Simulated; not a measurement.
# Li-Pt mixtures: scan of ordered alloys across composition in Python

The task is a scan of ordered alloys across composition, for Li-Pt mixtures.

All numbers are computed with an electronic-structure code through its Python package. Level of theory: DFT PBEsol, plane waves, PAW.

### 1 The system

Li Fm-3m: Symmetry: Fm-3m, No. 225, cubic system. Conventional cell: a = 4.420 Å, b = 4.420 Å, c = 4.420 Å, α = 90.00°, β = 90.00°, γ = 90.00°. Li (site symmetry m-3m) has 12 Li at 3.13 Å as nearest neighbours.

Li3Pt Pm-3m: It takes space group Pm-3m (No. 221, cubic). The conventional cell has a = 4.295 Å, b = 4.295 Å, c = 4.295 Å, α = 90.00°, β = 90.00°, γ = 90.00°. Around Pt (site symmetry m-3m) lie 12 Li at 3.04 Å. Li (site symmetry 4/mmm) has 4 Pt at 3.04 Å and 8 Li at 3.04 Å as nearest neighbours.

LiPt P4/mmm: Symmetry: P4/mmm, No. 123, tetragonal system. The conventional cell has a = 2.949 Å, b = 2.949 Å, c = 4.170 Å, α = 90.00°, β = 90.00°, γ = 90.00°. Around Pt (site symmetry 4/mmm) lie 4 Pt at 2.95 Å and 8 Li at 2.95 Å. Li (site symmetry 4/mmm) is surrounded by 8 Pt at 2.95 Å and 4 Li at 2.95 Å.

LiPt3 Pm-3m: Symmetry: Pm-3m, No. 221, cubic system. The conventional cell has a = 4.045 Å, b = 4.045 Å, c = 4.045 Å, α = 90.00°, β = 90.00°, γ = 90.00°. Pt (site symmetry 4/mmm) has 8 Pt at 2.86 Å and 4 Li at 2.86 Å as nearest neighbours. Li (site symmetry m-3m) has 12 Pt at 2.86 Å as nearest neighbours.

Pt Fm-3m: Symmetry: Fm-3m, No. 225, cubic system. Conventional cell: a = 3.920 Å, b = 3.920 Å, c = 3.920 Å, α = 90.00°, β = 90.00°, γ = 90.00°. Pt (site symmetry m-3m) is surrounded by 12 Pt at 2.77 Å.

No structure file is read: the coordinates are typed or built in the script.

### 2 The script

File alloy.py:

```python
"""Ordered Li-Pt cells across composition, after relaxing atoms and volume at fixed cell shape."""

from collections import Counter
import warnings

import dft as az
import numpy as np


def fcc(A, a):
    return (
        az.Lattice.fcc(a)
        .space_group(225)
        .atom(A, [0, 0, 0])
        .primitive()
    )

A_FIRST, A_LAST = 4.42, 3.92


def run_phase(name, crystal):
    calc = (
        crystal.calculation()
        .functional("pbesol")
        .basis(380, density_ratio=4)
        .eigensolver("davidson", mixed_precision=False)
        .kpoints(spacing=0.3)
        .occupations("fermi_dirac", width=0.05)
        .band_table()
    )
    calc = calc.relax(force_tolerance=0.01, max_steps=60, fix_cell=["shape"])
    return calc.run()


def volume_per_atom(outcome):
    return abs(np.linalg.det(outcome.lattice.cell_ang)) / len(outcome.lattice.sites)


def counts(outcome):
    return Counter(site.symbol for site in outcome.lattice.sites)

warnings.simplefilter("ignore", az.DeckWarning)

# ordered cells: the first k mixed sites take the second element
phases = {}
for k in range(4 + 1):
    a = A_FIRST + (A_LAST - A_FIRST) * k / 4
    cell = fcc("Li", a).conventional().resolved()
    sites = [site.position for site in cell.sites if site.symbol == "Li"]
    for position in sites[:k]:
        cell = cell.substitution("Pt", at=position, replaces="Li")
    phases[f"Li{4 - k}Pt{k}"] = cell.resolved()

done = {}
for name, crystal in phases.items():
    done[name] = run_phase(name, crystal)
    print(f"{name}: {done[name].report['energy_sigma0_ev']:.4f} eV, {len(done[name].lattice.sites)} atoms")

# mixing quantities against the straight line between the end members, both on this lattice
x = {name: counts(o)["Pt"] / (counts(o)["Li"] + counts(o)["Pt"]) for name, o in done.items()}
first, last = min(x, key=x.get), max(x, key=x.get)
energy = {name: o.report["energy_sigma0_ev"] / len(o.lattice.sites) for name, o in done.items()}
volume = {name: volume_per_atom(o) for name, o in done.items()}
rows = []
for name in sorted(done, key=x.get):
    line = lambda table: (1 - x[name]) * table[first] + x[name] * table[last]
    rows.append((name, x[name], 1000 * (energy[name] - line(energy)), volume[name], 100 * (volume[name] / line(volume) - 1)))
print("      cell       x(Pt)  E_mix (meV/atom)  V (A^3/atom)  excess V (%)")
for row in rows:
    print(f"{str(row[0]):>10}  {row[1]:10.3f}  {row[2]:+16.1f}  {row[3]:12.3f}  {row[4]:+12.2f}")
# a fit of these few cells to Omega x(1 - x); small periodic cells, not a random solution
shape = np.array([row[1] * (1 - row[1]) for row in rows])
print("Omega =", round(float(shape @ [row[2] for row in rows] / (shape @ shape)), 1), "meV/atom")
```

### 3 The calls as engine input

The engine receives this input (first run):

```yaml
crystal:
  lattice:
    - [4.42, 0.0, 0.0]
    - [2.706469426115651e-16, 4.42, 0.0]
    - [2.706469426115651e-16, 2.706469426115651e-16, 4.42]
  atoms:
    - { symbol: Li, position: [0.0, 0.0, 0.0] }
    - { symbol: Li, position: [0.0, 0.5, 0.5] }
    - { symbol: Li, position: [0.5, 0.0, 0.5] }
    - { symbol: Li, position: [0.5, 0.5, 0.0] }
basis:
  ecutwfc: 380.0
  ecutrho_ratio: 4
kpoints:
  mp_grid:
    kspacing: 0.3
hamiltonian:
  xc: pbesol
scf:
  occupations:
    method: fermi_dirac
    width: 0.05
  eigensolver:
    kind: davidson
    mixed_precision: false
relax:
  f_tol: 0.01
  max_steps: 60
  cell:
    fix: [shape]
output:
  eigenvalues: true
```

### 4 Launch

Run with:

```bash
python alloy.py
```

The log of the run:

```text
Li4Pt0: -812.0345 eV, 4 atoms
Li3Pt1: -12994.0294 eV, 4 atoms
Li2Pt2: -25175.4232 eV, 4 atoms
Li1Pt3: -37355.9864 eV, 4 atoms
Li0Pt4: -49535.2174 eV, 4 atoms
      cell       x(Pt)  E_mix (meV/atom)  V (A^3/atom)  excess V (%)
    Li4Pt0       0.000              +0.0        20.167         +0.00
    Li3Pt1       0.250            -299.8        13.585        -28.09
    Li2Pt2       0.500            -449.3        13.442        -23.69
    Li1Pt3       0.750            -391.2        14.018        -14.21
    Li0Pt4       1.000              +0.0        15.065         +0.00
Omega = -1821.3 meV/atom
```

Run time: 74 s. Hardware: 1 thread of Arm Neoverse V1, shared host; peak memory 0.43 GiB.

Lines on the test bed's own set-up are left out of the output.

### 5 The runs side by side

From the records of these 5 runs:

```csv
run,system,space group at the end,energy (eV/atom),from the elements (meV/atom),final volume (Å³/atom),pressure (GPa),SCF cycles in all,CPU time (s)
1,Li (4 atoms),Fm-3m,-203.0086,0.0,20.17,0.03,16,2.4
2,Li3Pt (4 atoms),Pm-3m,-3248.5074,-299.8,13.58,-0.01,40,7.7
3,LiPt (4 atoms),P4/mmm,-6293.8558,-449.3,13.44,-0.01,39,26
4,LiPt3 (4 atoms),Pm-3m,-9338.9966,-391.2,14.02,0.00,50,23
5,Pt (4 atoms),Fm-3m,-12383.8044,0.0,15.07,0.00,24,14
```

Energies are extrapolated to zero smearing width, as in the script. Totals carry meaning only in balanced differences at one level of theory.

### 6 The relaxation of run 2, step by step

The steps of the relaxation:

```
step  E - E(step 1) (eV/cell)  largest force component (eV/Å)  pressure (GPa)  volume (Å³)
   1                   0.0000                          0.0000           -8.44        79.23
   2                  -0.5403                          0.0000           -6.91        68.20
   3                  -0.8672                          0.0000           -2.93        58.24
   4                  -0.8972                          0.0000            1.67        52.62
   5                  -0.9056                          0.0000            0.07        54.27
   6                  -0.9056                          0.0000            0.00        54.34
   7                  -0.9031                          0.0000           -0.01        54.34
```

Step 1 is the start. Step 7 repeats the geometry before it on a plane-wave basis chosen anew for that cell, so its energy need not be comparable with the rows above. The cutoff lies under the recommended one, as the log warns, so the cell and pressures carry a basis error.

|  | before | after | change |
| --- | --- | --- | --- |
| a (Å) | 4.295 | 3.788 | -11.8 % |
| b (Å) | 4.295 | 3.788 | -11.8 % |
| c (Å) | 4.295 | 3.788 | -11.8 % |
| volume (Å³/atom) | 19.81 | 13.58 | -31.4 % |
| shortest distance (Å) | 3.037 | 2.678 | -11.8 % |
| space group (0.01 Å) | Pm-3m | Pm-3m | same |

Forces and stress were held to the start's 48 operations: a distortion of lower symmetry was not tested.

### 7 How the relaxation of run 5 went

Relaxation path:

```csv
step,E - E(step 1) (eV/cell),largest force component (eV/Å),pressure (GPa),volume (Å³)
1,0.0000,0.0000,0.12,60.24
2,0.0001,0.0000,-0.24,60.31
3,0.0000,0.0000,0.00,60.26
4,0.0000,0.0000,0.00,60.26
```

Step 1 is the start. Step 4 repeats the geometry before it on a plane-wave basis chosen anew for that cell, so its energy need not be comparable with the rows above. Step 2 was tried and not accepted. The cutoff lies under the recommended one, as the log warns, so the cell and pressures carry a basis error.

|  | before | after | change |
| --- | --- | --- | --- |
| a (Å) | 3.920 | 3.921 | 0.0 % |
| b (Å) | 3.920 | 3.921 | 0.0 % |
| c (Å) | 3.920 | 3.921 | 0.0 % |
| volume (Å³/atom) | 15.06 | 15.07 | 0.0 % |
| shortest distance (Å) | 2.772 | 2.772 | 0.0 % |
| space group (0.01 Å) | Fm-3m | Fm-3m | same |

The run keeps the 192 symmetry operations of the start, so it could not have lowered the symmetry.

### 8 What came out

| quantity | value |
| --- | --- |
| runs compared | 5 |
| energy of Li3Pt (run 2) from the elements | -300 meV/atom |
| energy of LiPt (run 3) from the elements | -449 meV/atom |
| energy of LiPt3 (run 4) from the elements | -391 meV/atom |

What this shows: Mixing energies: -300 meV an atom at x(Pt) = 0.25 (volume -28.1 % off the straight line), -449 meV an atom at x(Pt) = 0.50 (volume -23.7 % off the straight line) and -391 meV an atom at x(Pt) = 0.75 (volume -14.2 % off the straight line). All are negative, so these cells are favoured over the separated end members on this lattice. In run 2, the volume shrank by 31.4 % over 5 moves, and the space group stayed Pm-3m. In run 5, the volume hardly changed, and the space group stayed Fm-3m. Reading the output:
- The cutoff lies under the one recommended for these potentials.
- Spin is left out of this run.
- For the metals among these cells the mesh is coarse, so their volumes and pressures are rough.
- Atoms and volume are relaxed with the cell's shape held, which in cells of lower than cubic symmetry can hide stresses and shift volumes.
- Spin-orbit coupling, which matters for elements this heavy, is left out.
- These are small ordered cells, with both end members on the same lattice, which need not be their own; they aren't random solutions. Differences under about 40 meV an atom lie within the error of mesh and functional.
- The cells are prototypes set up for this calculation and needn't exist.
